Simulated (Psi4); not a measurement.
**H2Zn (SMILES [ZnH2]) at MP2/cc-pVTZ (density fitting with def2-universal-jkfit, density fitting for correlation, sweep point 3)**

Aim: the vertical electron affinity of H2Zn at MP2/cc-pVTZ (density fitting with def2-universal-jkfit, density fitting for correlation, sweep point 3), from 2 runs. 

Program for the calculation: Psi4 1.11.

## Step 1: The system as given

H2Zn has 3 atoms, charge 0, and is taken as a singlet. As SMILES, `[ZnH2]`. Geometry: relaxed at PBE0-D4/def2-TZVP.

Bond lengths: Zn1–H2 1.544 Å, Zn1–H3 1.544 Å. Angles: H2–Zn1–H3 180.0°.

## Step 2: The energy at MP2/cc-pVTZ (density fitting with def2-universal-jkfit, density fitting for correlation, sweep point 3)

File job.dat:

```
memory 1600 MB

molecule m {
  Zn    -0.003700    -0.021600    -0.004400
  H      0.590600     1.324200     0.465500
  H     -0.597900    -1.367400    -0.474400
  symmetry c1
}

set reference rhf
set puream true
set scf_type df
set num_frozen_docc 5
set df_basis_scf def2-universal-jkfit

energy_value, wavefunction = energy('mp2/cc-pVTZ', return_wfn=True)
```

The run is started by

```
$ psi4 -i job.dat -o job.out -n 1
```

job.out, shortened:

```text
[...]
  Running in c1 symmetry.
[...]
  Nuclear repulsion =   20.729909730469121
[...]
  Multiplicity = 1
[...]
  Nalpha       = 16
  Nbeta        = 16
[...]
    Number of basis functions: 96
[...]
   @DF-RHF iter   1: -1776.92894018199490   -1.97424e+00   3.97680e-02 DIIS/ADIIS
[...]
   @DF-RHF iter  11: -1778.97028708277912   -2.04636e-12   3.05116e-09 DIIS
[...]
```

Wall time 25 s (1 thread of Intel Xeon Platinum 8259CL at 2.50GHz (Skylake/Cascade Lake), shared host); peak memory 0.72 GiB.

## Step 3: The doublet anion, same level

File job.dat:

```
memory 1600 MB

molecule m {
  -1 2
  Zn    -0.003700    -0.021600    -0.004400
  H      0.590600     1.324200     0.465500
  H     -0.597900    -1.367400    -0.474400
  units angstrom
  symmetry c1
}

set {
  basis cc-pVTZ
  reference uhf
  puream true
  scf_type df
  num_frozen_docc 5
  df_basis_scf def2-universal-jkfit
  maxiter 150
}

result, w = energy("mp2", return_wfn=True)
```

The run is started by

```
$ psi4 -n 1 job.dat job.out
```

job.out, shortened:

```text
[...]
  Running in c1 symmetry.
[...]
  Nuclear repulsion =   20.729909730469121
[...]
  Multiplicity = 2
[...]
  Nalpha       = 17
  Nbeta        = 16
[...]
    Number of basis functions: 96
[...]
   @DF-UHF iter   2: -1734.91459421113154    4.15977e+01   8.66780e-02 DIIS/ADIIS
[...]
   @DF-UHF iter  14: -1778.92242737960873   -3.75167e-11   9.00132e-09 DIIS
[...]
   @S^2 Observed:                7.633116544E-01
[...]
  @DF-UHF Final Energy: -1778.92242737960873
[...]
```

Run time: 23 s. Hardware: 1 thread of Intel Xeon Platinum 8259CL at 2.50GHz (Skylake/Cascade Lake), shared host; peak memory 0.72 GiB.

## Step 4: Outcome

Level: MP2/cc-pVTZ (density fitting with def2-universal-jkfit, density fitting for correlation, sweep point 3), 5 core orbitals frozen.

```
                                                                 quantity           value
                                               singlet H2Zn: total energy  -1779.88989 Eh
                        singlet H2Zn: HOMO energy (Hartree–Fock orbitals)       -10.87 eV
                        singlet H2Zn: LUMO energy (Hartree–Fock orbitals)         1.46 eV
                      singlet H2Zn: HOMO–LUMO gap (Hartree–Fock orbitals)        12.33 eV
                singlet H2Zn: correlation energy (5 core orbitals frozen)      -919.6 mEh
                                              doublet anion: total energy  -1779.85021 Eh
doublet anion: HOMO energy (Hartree–Fock orbitals) (highest over α and β)         1.12 eV
 doublet anion: LUMO energy (Hartree–Fock orbitals) (lowest over α and β)         5.79 eV
               doublet anion: correlation energy (5 core orbitals frozen)      -927.8 mEh
                                                      doublet anion: ⟨S²⟩           0.763
                        vertical electron affinity (to the doublet anion)       -1.080 eV
```

**Reading.** The anion lies 1.08 eV (25 kcal/mol) above the neutral: the electron isn't bound at this level, and such a value depends on the basis. Without diffuse functions anions come out too high. The HOMO of this anion lies above zero, so its frontier levels hang on the basis. The HOMO (doublet anion) lies at positive energy, 1.12 eV: the electron is unbound at this level or held by a compact basis; values depend on the basis.
